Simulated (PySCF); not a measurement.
# C2H8ClGaO: the cost of one run

The runs use PySCF 2.14.0, with density-fitted response routines of our own; the level of theory stands in each step. All values are computed, except where a source is named. Atoms are numbered from 0 throughout.

### Step 1. The starting structure

13 atoms, charge 0, multiplicity 1; geometry from: GFN2-xTB. The atoms were then displaced at random by about 0.01 Å, so the start is not that level's minimum.

Bonds of the start (Å): C0–O1 1.41, O1–C2 1.42, O1–Ga3 2.19, Ga3–Cl4 2.07, C0–H5 1.11, C0–H6 1.11, C0–H7 1.06, C2–H8 1.10, C2–H9 1.11, C2–H10 1.08, Ga3–H11 1.56, Ga3–H12 1.56.

### Step 2. Optimising the geometry at PBE0-D3(BJ)/def2-SVP

What the job is given:

```
{"job": {"xc": "PBE0", "basis": "def2-SVP", "d3": "d3bj", "grid": 1, "shake": 0.01, "kind": "geom"}, "charge": 0, "multiplicity": 1}
C     -0.964300    -1.041650    -0.608450
O     -0.197880    -0.057310     0.051320
C     -0.837620     1.206190     0.181920
Ga     1.920300    -0.272850     0.547070
Cl     2.852270     0.691390    -1.027940
H     -1.895800    -1.221720    -0.039240
H     -1.246140    -0.674720    -1.615710
H     -0.362300    -1.913740    -0.692800
H     -1.724530     1.130160     0.820000
H     -0.099490     1.857610     0.698820
H     -1.077070     1.622620    -0.780910
H      1.876560    -1.828310     0.557810
H      1.761820     0.485460     1.897800
```

On the command line:

```bash
$ OMP_NUM_THREADS=1 python probes_run.py task.json out
```

The driver reads the jobs from task.json and runs them one after another.

**Question.** How long does this first job take on 1 thread of Arm Neoverse V1, shared host, and how much memory does it need?

About 2 min, with a peak of 0.53 GiB.
